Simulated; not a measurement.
# ScAsS: what a guessed cell relaxes into

Aim: relax a trial structure of ScAsS and see where it ends.

Computed with an electronic-structure code (DFT PBE, scalar-relativistic, plane waves, PAW, unless a step's input says otherwise).

## (1) The system as given

The structure is tetragonal, space group P4/mmm (No. 123). The conventional cell has a = 5.150 Å, b = 5.150 Å, c = 5.637 Å, α = 90.00°, β = 90.00°, γ = 90.00°. Sc (site symmetry 4/mmm) is surrounded by 2 S at 2.82 Å. Around As (site symmetry 4/mmm) lie 4 S at 3.64 Å. S (site symmetry 4/mmm) is surrounded by 2 Sc at 2.82 Å.

Structure file:

```cif
data_structure
_symmetry_space_group_name_H-M 'P 1'
_symmetry_Int_Tables_number 1
_cell_length_a 5.1505
_cell_length_b 5.1505
_cell_length_c 5.6373
_cell_angle_alpha 90.000
_cell_angle_beta 90.000
_cell_angle_gamma 90.000
_cell_volume 149.54
loop_
_atom_site_label
_atom_site_type_symbol
_atom_site_fract_x
_atom_site_fract_y
_atom_site_fract_z
_atom_site_occupancy
Sc1 Sc 0.00000 0.00000 0.00000 1
As1 As 0.50000 0.50000 0.50000 1
S1 S 0.00000 0.00000 0.50000 1
```

A structure generator made this guess: random cell by space group and Wyckoff sites (P4/mmm, No. 123). Lengths come from tabulated atomic sizes and are only a guess.

## (2) Probe: one point on a coarse mesh

input.yaml

```yaml
crystal:
  lattice:
    - [5.15047234, 0.0, 0.0]
    - [0.0, 5.15047234, 0.0]
    - [0.0, 0.0, 5.63732838]
  atoms:
    - { symbol: Sc, position: [0.0, 0.0, 0.0] }
    - { symbol: As, position: [0.5, 0.5, 0.5] }
    - { symbol: S, position: [0.0, 0.0, 0.5] }
basis:
  ecutwfc: 420
kpoints:
  mp_grid: { grid: [4, 4, 4] }
hamiltonian:
  xc: pbe
scf:
  occupations: { method: gaussian, width: 0.1 }
  lower_state_search: "off"
output:
  forces: true
  stress: true
  eigenvalues: true
```

Launch:

```console
$ dft run input.yaml --threads 1 --pin off --max-ram 2560MiB --backend cpu --events-out ev --progress --plain --runs-dir out
```

The program printed, cut to the lines that bear on the results:

```text
[...]
SCF converged after 10 iterations
Free energy (F): -7890.726804 eV
[...]
E sigma→0 (E₀):  -7890.712873 eV
Entropy (-TS):   -0.027862 eV (-9.287 meV/atom)
Fermi energy:    1.651087 eV
[...]
--- Forces (eV/Å), atoms counted from 1 ---
  atom   1  Sc    -0.00000000    -0.00000000     0.00000000
  atom   2  As     0.00000000     0.00000000     0.00000000
  atom   3  S     -0.00000000     0.00000000     0.00000000
[...]
--- Stress (GPa, compression-positive) ---
       -5.687417       0.000000       0.000000
        0.000000      -5.687417       0.000000
        0.000000       0.000000     -14.478987
  P = ⅓ Tr σ = -8.6179 GPa (-86.179 kbar)
--- Band table (eV; the first three rows and the last of 18) ---
  k-point 0: bands = ["-50.0305", "-34.2445", "-34.2428", "-34.1047", "-34.1047", "-34.0576", "-28.6898", "-28.6898", "-28.4048", "-10.2671", "-7.8074", "-1.0697", "-0.4164", "-0.4164", "1.1753", "1.5990", "1.6794", "1.9871", "2.0438", "2.0438"]
[...]
```

It took 8.4 s on 1 thread of Intel Xeon at 2.50GHz (Skylake/Cascade Lake), shared host; peak memory 0.42 GiB.

The probe gives pressure -8.6 GPa, largest force 0.00 eV/Å, gap on this mesh none (metal). A cheap, loose relaxation comes first.

## (3) Rough relaxation on the coarse mesh

Changes to input.yaml since step 2:

```diff
@@ -22 +22,6 @@
   eigenvalues: true
+relax:
+  adjacent_minimum: "off"
+  f_tol: 0.04
+  max_steps: 70
+  cell: { stress_tol: 0.4 }
```

Launch:

```console
$ dft run input.yaml --threads 1 --pin off --max-ram 2560MiB --backend cpu --events-out ev --progress --plain --runs-dir out
```

The program printed:

```text
Warning: RAYON_NUM_THREADS=1 ignored (pool sized by the plan → 1); use --threads N
Engine: dft, x86_64-unknown-linux-gnu
Pseudopotentials: kind: paw
Pseudopotential: Sc, paw, valence charge 11, recommended cutoff 420 eV (normal), Sc.paw
Pseudopotential: As, paw, valence charge 15, recommended cutoff 420 eV (normal), As.paw
Pseudopotential: S, paw, valence charge 6, recommended cutoff 420 eV (normal), S.paw
Functional definition: PBE
  parameter kappa = 0.804
  parameter beta = 0.06672455060314922
  exchange = pbe_x(kappa = kappa, mu = beta*pi^2/3)
  correlation = pbe_c(beta = beta)
Crystal: 3 atoms, lattice volume = 149.543 Å³
Basis set: ecut = 420 eV, 2955 PW (Γ), exchange–correlation on 72×72×80 points (8 copies of the dense FFT grid, shifted against one another)
Bands: 20, of which v1, the nominal top of the filled ones, is band 16 counted from 1 (15 counted from 0)
Symmetry: 16 space group operations
Space group: P4/mmm (ITA 123), of the structure as read, at distance tolerance 5.3e-5 Å
k-points: 18 of 64
Non-local potential: Sc, projectors of the file, l = 0: 3, l = 1: 2, l = 2: 3, l = 3: 1
Non-local potential: As, projectors of the file, l = 0: 2, l = 1: 2, l = 2: 3, l = 3: 1
Non-local potential: S, projectors of the file, l = 0: 2, l = 1: 2, l = 2: 2
PAW form: soft (Blöchl's): semilocal exchange-correlation on the pseudo side does not see the compensation charge
PAW one-centre angular grid: Sc, 590 points (default); XC on 64 Gauss nodes
PAW one-centre angular grid: As, 590 points (default); XC on 64 Gauss nodes
PAW one-centre angular grid: S, 110 points (default); XC on 64 Gauss nodes
Initial density: superposition of atomic densities (neutral atoms: chi_scale 0, normalization atom), corrected by the library's trained network
Initial wavefunctions: pseudopotential atomic-orbital guess
Functional: x = pbe(κ = 0.804, μ = 0.2195149727645171), c = pbe(β = 0.06672455060314922)
SCF iter   1: F=—  HF=-7890.752766 eV  |F-HF|=—  |Δ(HF+E_count)|=         —  Δρ=5.76e-3  dr2=1.67e-1  ethr=1.77e-3  ⟨swp⟩=4.7  Hψ=1364  notcnv=0
preconditioner: auto → LDOS  [metal: Δε(μ)=0.008 eV  Ē_g=3.505 eV  σ=0.100 eV  W_gap=0.05  n_scr=26 (ndim 8)  ℏωp=10.5 eV  f_vac=0.015  D(μ)=4.93/eV (n_scr^D=32)  β→1.0]
SCF iter   2: F=—  HF=-7890.728582 eV  |F-HF|=—  |Δ(HF+E_count)|=   2.42e-2  Δρ=2.93e-3  dr2=2.68e-2  ethr=5.21e-4  ⟨swp⟩=2.0  Hψ=587  notcnv=0
preconditioner: auto → Kerker (q_TF=auto, 2.110 Å⁻¹)  [metal: Δε(μ)=0.034 eV  Ē_g=3.384 eV  σ=0.100 eV  W_gap=0.19  n_scr=26 (ndim 8)  ℏωp=10.5 eV  f_vac=0.008  D(μ)=5.51/eV (n_scr^D=40)  β→0.5]
SCF iter   3: F=—  HF=-7890.726928 eV  |F-HF|=—  |Δ(HF+E_count)|=   1.65e-3  Δρ=2.00e-3  dr2=1.57e-2  ethr=8.39e-5  ⟨swp⟩=2.0  Hψ=424  notcnv=0
SCF iter   4: F=—  HF=-7890.726466 eV  |F-HF|=—  |Δ(HF+E_count)|=   4.62e-4  Δρ=6.17e-4  dr2=9.38e-4  ethr=4.90e-5  ⟨swp⟩=1.3  Hψ=367  notcnv=0
SCF iter   5: F=—  HF=-7890.726641 eV  |F-HF|=—  |Δ(HF+E_count)|=   1.74e-4  Δρ=2.28e-4  dr2=1.63e-4  ethr=2.93e-6  ⟨swp⟩=2.3  Hψ=448  notcnv=0
SCF iter   6: F=—  HF=-7890.726691 eV  |F-HF|=—  |Δ(HF+E_count)|=   5.04e-5  Δρ=8.48e-5  dr2=4.13e-5  ethr=5.10e-7  ⟨swp⟩=2.0  Hψ=628  notcnv=0
SCF iter   7: F=—  HF=-7890.726801 eV  |F-HF|=—  |Δ(HF+E_count)|=   1.10e-4  Δρ=4.67e-5  dr2=1.14e-5  ethr=1.29e-7  ⟨swp⟩=2.0  Hψ=612  notcnv=0
SCF iter   8: F=—  HF=-7890.726803 eV  |F-HF|=—  |Δ(HF+E_count)|=   2.68e-6  Δρ=1.77e-5  dr2=1.33e-6  ethr=3.56e-8  ⟨swp⟩=2.2  Hψ=475  notcnv=0
SCF iter   9: F=—  HF=-7890.726804 eV  |F-HF|=—  |Δ(HF+E_count)|=   8.28e-7  Δρ=7.87e-6  dr2=2.07e-7  ethr=4.15e-9  ⟨swp⟩=2.0  Hψ=441  notcnv=0
SCF iter  10: F=-7890.726804 eV  HF=-7890.726804 eV  |F-HF|=1.16e-9  |Δ(HF+E_count)|=   6.30e-8  Δρ=3.24e-6  dr2=2.97e-8  ethr=3.13e-10  ⟨swp⟩=4.2  Hψ=1128  notcnv=0
SCF 1 converged in 10 iterations: F = -7890.726804 eV  dr2 = 2.97e-8
relax step   1: F+E_penalty+E_count = -7890.72680431 eV  Δ(F+E_penalty+E_count) = +0.000e0 eV  max|allowed force component| = 4.142e-30 eV/Å  Δτ_max = 0.0000 Å  P = -8.618 GPa  Ω = 149.543 Å³  (10 SCF iters, dr2 threshold 1.00e-7 eV, accepted)
Crystal: 3 atoms, lattice volume = 136.645 Å³
Basis set: ecut = 420 eV, 2637 PW (Γ), exchange–correlation on 72×72×80 points (8 copies of the dense FFT grid, shifted against one another)
Initial density: handed on by an earlier stage of this run
Initial wavefunctions: those handed on with the density
iter 1 solved again at ethr=5.46e-4 eV; its pass at ethr=3.10e-3 eV (dr2=1.75e-1 eV) is discarded
SCF iter   1: F=—  HF=-7891.597923 eV  |F-HF|=—  |Δ(HF+E_count)|=         —  Δρ=6.32e-3  dr2=1.90e-1  ethr=5.46e-4  ⟨swp⟩=1.0  Hψ=2046  notcnv=0
eigensolver tolerance schedule calibrated: the retry pair's looser diagonalisation under-reported the residual by θ = 0.08 (0.11/decade); ethr = c·dr2/N_el runs at the constant in force after the calibration composes with the one it found (an armed cap, an earlier calibration), c = 8.3e-2
preconditioner: auto → Kerker (q_TF=auto, 2.142 Å⁻¹)  [metal: Δε(μ)=0.107 eV  Ē_g=3.666 eV  σ=0.100 eV  W_gap=0.49  n_scr=26 (ndim 8)  ℏωp=11.0 eV  f_vac=0.000  D(μ)=4.79/eV (n_scr^D=32)]
SCF iter   2: F=—  HF=-7891.586062 eV  |F-HF|=—  |Δ(HF+E_count)|=   1.19e-2  Δρ=3.22e-3  dr2=4.51e-2  ethr=4.95e-4  ⟨swp⟩=1.1  Hψ=361  notcnv=0
SCF iter   3: F=—  HF=-7891.581389 eV  |F-HF|=—  |Δ(HF+E_count)|=   4.67e-3  Δρ=7.03e-4  dr2=1.26e-3  ethr=1.17e-4  ⟨swp⟩=1.6  Hψ=378  notcnv=0
SCF iter   4: F=—  HF=-7891.581531 eV  |F-HF|=—  |Δ(HF+E_count)|=   1.43e-4  Δρ=3.38e-4  dr2=5.39e-4  ethr=3.26e-6  ⟨swp⟩=2.1  Hψ=626  notcnv=0
SCF iter   5: F=—  HF=-7891.581468 eV  |F-HF|=—  |Δ(HF+E_count)|=   6.32e-5  Δρ=1.69e-4  dr2=1.31e-4  ethr=1.40e-6  ⟨swp⟩=2.0  Hψ=628  notcnv=0
SCF iter   6: F=—  HF=-7891.581603 eV  |F-HF|=—  |Δ(HF+E_count)|=   1.35e-4  Δρ=7.11e-5  dr2=1.24e-5  ethr=3.41e-7  ⟨swp⟩=2.0  Hψ=417  notcnv=0
SCF iter   7: F=—  HF=-7891.581610 eV  |F-HF|=—  |Δ(HF+E_count)|=   7.18e-6  Δρ=2.53e-5  dr2=1.77e-6  ethr=3.24e-8  ⟨swp⟩=2.0  Hψ=632  notcnv=0
SCF iter   8: F=-7891.581612 eV  HF=-7891.581612 eV  |F-HF|=4.10e-8  |Δ(HF+E_count)|=   1.55e-6  Δρ=8.97e-6  dr2=2.64e-7  ethr=7.80e-10  ⟨swp⟩=5.8  Hψ=1481  notcnv=0
SCF 2 converged in 8 iterations: F = -7891.581612 eV  dr2 = 2.64e-7
relax step   2: F+E_penalty+E_count = -7891.58161153 eV  Δ(F+E_penalty+E_count) = -8.548e-1 eV  max|allowed force component| = 1.397e-30 eV/Å  Δτ_max = 0.0000 Å  P = -8.773 GPa  Ω = 136.645 Å³  energy of the carried Pulay correction = +6.512e-4 eV  (8 SCF iters, dr2 threshold 3.00e-7 eV, accepted)
Crystal: 3 atoms, lattice volume = 123.750 Å³
Basis set: ecut = 420 eV, 2413 PW (Γ), exchange–correlation on 72×72×80 points (8 copies of the dense FFT grid, shifted against one another)
iter 1 solved again at ethr=1.01e-3 eV; its pass at ethr=3.10e-3 eV (dr2=3.24e-1 eV) is discarded
SCF iter   1: F=—  HF=-7892.412064 eV  |F-HF|=—  |Δ(HF+E_count)|=         —  Δρ=8.81e-3  dr2=3.26e-1  ethr=1.01e-3  ⟨swp⟩=1.0  Hψ=2069  notcnv=0
preconditioner: auto → Kerker (q_TF=auto, 2.178 Å⁻¹)  [metal: Δε(μ)=0.076 eV  Ē_g=3.944 eV  σ=0.100 eV  W_gap=0.36  n_scr=18 (ndim 8)  ℏωp=11.6 eV  f_vac=0.000  D(μ)=4.37/eV (n_scr^D=28)]
SCF iter   2: F=—  HF=-7892.390153 eV  |F-HF|=—  |Δ(HF+E_count)|=   2.19e-2  Δρ=4.21e-3  dr2=7.23e-2  ethr=1.01e-3  ⟨swp⟩=1.1  Hψ=362  notcnv=0
SCF iter   3: F=—  HF=-7892.382111 eV  |F-HF|=—  |Δ(HF+E_count)|=   8.04e-3  Δρ=8.89e-4  dr2=2.05e-3  ethr=2.26e-4  ⟨swp⟩=1.6  Hψ=379  notcnv=0
SCF iter   4: F=—  HF=-7892.382174 eV  |F-HF|=—  |Δ(HF+E_count)|=   6.29e-5  Δρ=3.98e-4  dr2=6.06e-4  ethr=6.40e-6  ⟨swp⟩=2.1  Hψ=648  notcnv=0
SCF iter   5: F=—  HF=-7892.382101 eV  |F-HF|=—  |Δ(HF+E_count)|=   7.32e-5  Δρ=2.22e-4  dr2=1.91e-4  ethr=1.89e-6  ⟨swp⟩=2.0  Hψ=628  notcnv=0
SCF iter   6: F=—  HF=-7892.382190 eV  |F-HF|=—  |Δ(HF+E_count)|=   8.96e-5  Δρ=7.75e-5  dr2=1.83e-5  ethr=5.98e-7  ⟨swp⟩=2.0  Hψ=405  notcnv=0
SCF iter   7: F=—  HF=-7892.382201 eV  |F-HF|=—  |Δ(HF+E_count)|=   1.03e-5  Δρ=2.88e-5  dr2=2.00e-6  ethr=5.73e-8  ⟨swp⟩=2.3  Hψ=636  notcnv=0
SCF iter   8: F=—  HF=-7892.382202 eV  |F-HF|=—  |Δ(HF+E_count)|=   1.37e-6  Δρ=1.23e-5  dr2=4.18e-7  ethr=9.37e-10  ⟨swp⟩=5.7  Hψ=1497  notcnv=0
SCF iter   9: F=-7892.382202 eV  HF=-7892.382202 eV  |F-HF|=1.26e-8  |Δ(HF+E_count)|=   1.32e-7  Δρ=3.11e-6  dr2=2.73e-8  ethr=9.37e-10  ⟨swp⟩=4.2  Hψ=1143  notcnv=0
SCF 3 converged in 9 iterations: F = -7892.382202 eV  dr2 = 2.73e-8
relax step   3: F+E_penalty+E_count = -7892.38220219 eV  Δ(F+E_penalty+E_count) = -8.006e-1 eV  max|allowed force component| = 2.630e-31 eV/Å  Δτ_max = 0.0000 Å  P = -8.226 GPa  Ω = 123.750 Å³  energy of the carried Pulay correction = +1.367e-3 eV  (9 SCF iters, dr2 threshold 3.00e-7 eV, accepted)
[... from here on, the SCF cycles and remarks between the steps are left out ...]
relax step   4: F+E_penalty+E_count = -7893.09695662 eV  Δ(F+E_penalty+E_count) = -7.148e-1 eV  max|allowed force component| = 2.301e-31 eV/Å  Δτ_max = 0.0000 Å  P = -6.436 GPa  Ω = 108.877 Å³  energy of the carried Pulay correction = +2.291e-3 eV  (9 SCF iters, dr2 threshold 3.00e-7 eV, accepted)
relax step   5: F+E_penalty+E_count = -7893.63991156 eV  Δ(F+E_penalty+E_count) = -5.430e-1 eV  max|allowed force component| = 5.916e-31 eV/Å  Δτ_max = 0.0000 Å  P = -5.295 GPa  Ω = 96.058 Å³  energy of the carried Pulay correction = +3.197e-3 eV  (8 SCF iters, dr2 threshold 3.00e-7 eV, accepted)
relax step   6: F+E_penalty+E_count = -7894.12293530 eV  Δ(F+E_penalty+E_count) = -4.830e-1 eV  max|allowed force component| = 1.315e-31 eV/Å  Δτ_max = 0.0000 Å  P = -4.749 GPa  Ω = 85.832 Å³  energy of the carried Pulay correction = +3.999e-3 eV  (8 SCF iters, dr2 threshold 3.00e-7 eV, accepted)
relax step   7: F+E_penalty+E_count = -7894.49507777 eV  Δ(F+E_penalty+E_count) = -3.721e-1 eV  max|allowed force component| = 6.245e-31 eV/Å  Δτ_max = 0.0000 Å  P = -2.669 GPa  Ω = 76.184 Å³  energy of the carried Pulay correction = +4.817e-3 eV  (8 SCF iters, dr2 threshold 3.00e-7 eV, accepted)
relax step   8: F+E_penalty+E_count = -7894.60763809 eV  Δ(F+E_penalty+E_count) = -1.126e-1 eV  max|allowed force component| = 1.972e-31 eV/Å  Δτ_max = 0.0000 Å  P = +1.701 GPa  Ω = 67.642 Å³  energy of the carried Pulay correction = +5.599e-3 eV  (7 SCF iters, dr2 threshold 3.00e-7 eV, accepted)
relax step   9: F+E_penalty+E_count = -7894.61972729 eV  Δ(F+E_penalty+E_count) = -1.209e-2 eV  max|allowed force component| = 2.892e-30 eV/Å  Δτ_max = 0.0000 Å  P = -0.398 GPa  Ω = 70.380 Å³  energy of the carried Pulay correction = +5.344e-3 eV  (7 SCF iters, dr2 threshold 3.00e-7 eV, accepted)
relax step  10: F+E_penalty+E_count = -7894.62120830 eV  Δ(F+E_penalty+E_count) = -1.481e-3 eV  max|allowed force component| = 1.315e-31 eV/Å  Δτ_max = 0.0000 Å  P = -0.012 GPa  Ω = 69.765 Å³  energy of the carried Pulay correction = +5.401e-3 eV  (6 SCF iters, dr2 threshold 3.00e-7 eV, accepted)
Basis set: ecut = 420 eV, 1337 PW (Γ), exchange–correlation on 54×54×72 points (8 copies of the dense FFT grid, shifted against one another)
Initial wavefunctions: pseudopotential atomic-orbital guess (no wavefunctions were taken with the density)
iter 1 solved again at ethr=5.00e-8 eV; its pass at ethr=3.10e-3 eV (dr2=1.60e-5 eV) is discarded
SCF iter   1: F=—  HF=-7894.619107 eV  |F-HF|=—  |Δ(HF+E_count)|=         —  Δρ=2.23e-4  dr2=4.08e-6  ethr=5.00e-8  ⟨swp⟩=3.0  Hψ=2447  notcnv=0
preconditioner: auto → Kerker (q_TF=auto, 2.396 Å⁻¹)  [metal: Δε(μ)=0.034 eV  Ē_g=7.193 eV  σ=0.100 eV  W_gap=0.19  n_scr=18 (ndim 8)  ℏωp=16.6 eV  f_vac=0.000  D(μ)=1.96/eV (n_scr^D=14)]
SCF iter   2: F=—  HF=-7894.619158 eV  |F-HF|=—  |Δ(HF+E_count)|=   5.09e-5  Δρ=1.20e-4  dr2=1.58e-6  ethr=1.27e-8  ⟨swp⟩=2.0  Hψ=615  notcnv=0
SCF iter   3: F=—  HF=-7894.619162 eV  |F-HF|=—  |Δ(HF+E_count)|=   3.49e-6  Δρ=4.01e-5  dr2=2.37e-7  ethr=4.93e-9  ⟨swp⟩=2.6  Hψ=628  notcnv=0
SCF iter   4: F=—  HF=-7894.619162 eV  |F-HF|=—  |Δ(HF+E_count)|=   2.49e-7  Δρ=4.79e-6  dr2=2.78e-8  ethr=7.40e-10  ⟨swp⟩=2.0  Hψ=632  notcnv=0
SCF iter   5: F=—  HF=-7894.619162 eV  |F-HF|=—  |Δ(HF+E_count)|=   3.26e-9  Δρ=2.16e-6  dr2=4.78e-9  ethr=8.70e-11  ⟨swp⟩=2.4  Hψ=522  notcnv=0
SCF iter   6: F=-7894.619162 eV  HF=-7894.619162 eV  |F-HF|=1.24e-10  |Δ(HF+E_count)|=  4.27e-10  Δρ=4.80e-7  dr2=4.28e-10  ethr=6.00e-12  ⟨swp⟩=4.0  Hψ=1128  notcnv=0
SCF 11 converged in 6 iterations: F = -7894.619162 eV  dr2 = 4.28e-10
relax step  11: F+E_penalty+E_count = -7894.61916214 eV  Δ(F+E_penalty+E_count) = +2.046e-3 eV  max|allowed force component| = 3.944e-31 eV/Å  Δτ_max = 0.0000 Å  P = -0.023 GPa  Ω = 69.765 Å³  stress off target by 3.34e-2 GPa  SCF on the basis re-selected at this cell (its energy is not comparable with the rows above)  (6 SCF iters)
basis re-selected at this cell: Δ(F+E_penalty+E_count) = +2.046e-3 eV, ΔP = -0.011 GPa vs the last step (what re-selecting the basis moved, of the pressure what is left beyond the Pulay correction that the steps carried, after the strain that the cell walked since its last selection, with what the two solves' SCF thresholds leave and, on support functions, any second-order correction that the steps lacked; it is no measure of the basis error at this ecutwfc). The dense FFT grid was sized anew with the basis: this SCF ran on 27×27×36 points, the steps before it on 36×36×40, so part of this shift can come from that change (see relax.cell in the input reference). This SCF's stress stands 3.34e-2 GPa from its target on what of the cell is left free (relax.cell.stress_tol is 4.00e-1 GPa) and its largest allowed force component is 3.94e-31 eV/Å (relax.f_tol is 4.00e-2 eV/Å): within both
SCF converged after 6 iterations
Free energy (F): -7894.619162 eV
Harris-Foulkes:  -7894.619162 eV  (|F-HF|=1.24e-10)
Internal energy: -7894.609352 eV  (E = F + TS)
E sigma→0 (E₀):  -7894.614257 eV
Entropy (-TS):   -0.009810 eV (-3.270 meV/atom)
Fermi energy:    8.911533 eV
--- Per-component energies (eV) ---
  E_band       = -438.825724
  E_kinetic    = 469.685530
  E_local      = -2952.668808  (includes V_loc(G=0)·N_el)
  E_nonlocal   = -558.988286
  E_hartree    = 1392.818455
  E_xc         = -280.404801
  E_vxc        = -295.409389  (∫ρ·V_xc dr)
  E_paw        = -3389.745439  (= ΣΔE_a)
  E_vpaw       = 112.917967  (= ΣTr[D̂ρ^β])
  E_aug_tail   = 0.000019  (compensation charges beyond the density's cutoff)
  E_ewald      = -2575.306022
  E_smearing   = -0.009810  (= −TS)
  E_closure    = -0.000000  (closes the sum)
  Σ components = -7894.619162   (vs F -7894.619162, Δ=0.00e0)
--- Forces (eV/Å), atoms counted from 1 ---
  atom   1  Sc     0.00000000     0.00000000     0.00000000
  atom   2  As     0.00000000    -0.00000000     0.00000000
  atom   3  S      0.00000000    -0.00000000     0.00000000
  max |Σ_I F_I| component: 1.18e-30 eV/Å
--- Stress (GPa, compression-positive) ---
       -0.033375       0.000000       0.000000
        0.000000      -0.033375       0.000000
        0.000000       0.000000      -0.002601
  P = ⅓ Tr σ = -0.0231 GPa (-0.231 kbar)
--- Band table (eV; the first three rows and the last of 18) ---
  k-point 0: bands = ["-41.5837", "-27.4530", "-27.4517", "-27.3553", "-27.3553", "-27.3254", "-20.2254", "-20.2254", "-20.2136", "-6.5081", "-0.1660", "3.8952", "4.1360", "4.1360", "7.4548", "8.5863", "9.0249", "9.7311", "9.7311", "10.5811"]
  k-point 1: bands = ["-41.5836", "-27.4530", "-27.4517", "-27.3553", "-27.3553", "-27.3254", "-20.2252", "-20.2252", "-20.2245", "-6.3514", "-0.0446", "2.9360", "4.0265", "4.0265", "6.7372", "8.7277", "10.1740", "10.2376", "10.2376", "10.6059"]
  k-point 2: bands = ["-41.5834", "-27.4530", "-27.4517", "-27.3553", "-27.3553", "-27.3254", "-20.2354", "-20.2249", "-20.2249", "-6.1840", "0.0961", "2.1995", "3.9253", "3.9253", "6.0615", "8.8943", "10.6311", "10.8715", "10.8715", "11.5758"]
  k-point 17: bands = ["-41.5786", "-27.4537", "-27.4496", "-27.3558", "-27.3558", "-27.3238", "-20.2609", "-20.2609", "-20.2252", "-4.5902", "-1.5298", "1.8530", "1.8530", "3.5139", "6.3296", "9.9906", "9.9906", "10.6212", "10.6212", "10.9530"]
--- Relaxed structure (10 steps of the walk, 10 accepted, 1 SCFs on fresh bases) ---
  F+E_penalty+E_count = -7894.61916214 eV   max|allowed force component| = 3.944e-31 eV/Å   (the final SCF, on the basis selected at the relaxed cell)
  cell:  # Å, volume = 69.7654 Å³
    - [3.808788653956075, 7.475238476142405e-33, 0.0]
    - [6.727714628528163e-33, 3.808788653956075, 0.0]
    - [0.0, 0.0, 4.809127500156649]
  atoms:
    - { symbol: Sc, position: [8.413523421507051e-36, -1.0042137501473451e-37, 0.0] }
    - { symbol: As, position: [0.5, 0.5, 0.5] }
    - { symbol: S, position: [-7.547198870009929e-36, 1.5291436650043404e-37, 0.5] }
```

It took 92 s on 1 thread of Intel Xeon at 2.50GHz (Skylake/Cascade Lake), shared host; peak memory 0.45 GiB.

Step by step:

```
step  energy from step 1 (eV/cell)  largest force component (eV/Å)  pressure (GPa)  volume (Å³)
   1                        0.0000                          0.0000           -8.62       149.54
   2                       -0.8548                          0.0000           -8.77       136.65
   3                       -1.6554                          0.0000           -8.23       123.75
   4                       -2.3702                          0.0000           -6.44       108.88
   5                       -2.9131                          0.0000           -5.30        96.06
   6                       -3.3961                          0.0000           -4.75        85.83
   7                       -3.7683                          0.0000           -2.67        76.18
   8                       -3.8808                          0.0000            1.70        67.64
   9                       -3.8929                          0.0000           -0.40        70.38
  10                       -3.8944                          0.0000           -0.01        69.77
  11                       -3.8924                          0.0000           -0.02        69.77
```

Step 1 is the start. Step 11 repeats the geometry before it on a plane-wave basis chosen anew for that cell, so its energy need not be comparable with the rows above.

|  | before | after | change |
| --- | --- | --- | --- |
| a (Å) | 5.150 | 3.809 | -26.0 % |
| b (Å) | 5.150 | 3.809 | -26.0 % |
| c (Å) | 5.637 | 4.809 | -14.7 % |
| volume (Å³/atom) | 49.85 | 23.26 | -53.3 % |
| shortest distance (Å) | 2.819 | 2.405 | -14.7 % |
| space group (0.01 Å) | P4/mmm | P4/mmm | same |

The run keeps the 16 symmetry operations of the start, so it could not have lowered the symmetry.

(Part 1 of 2 ends here.)
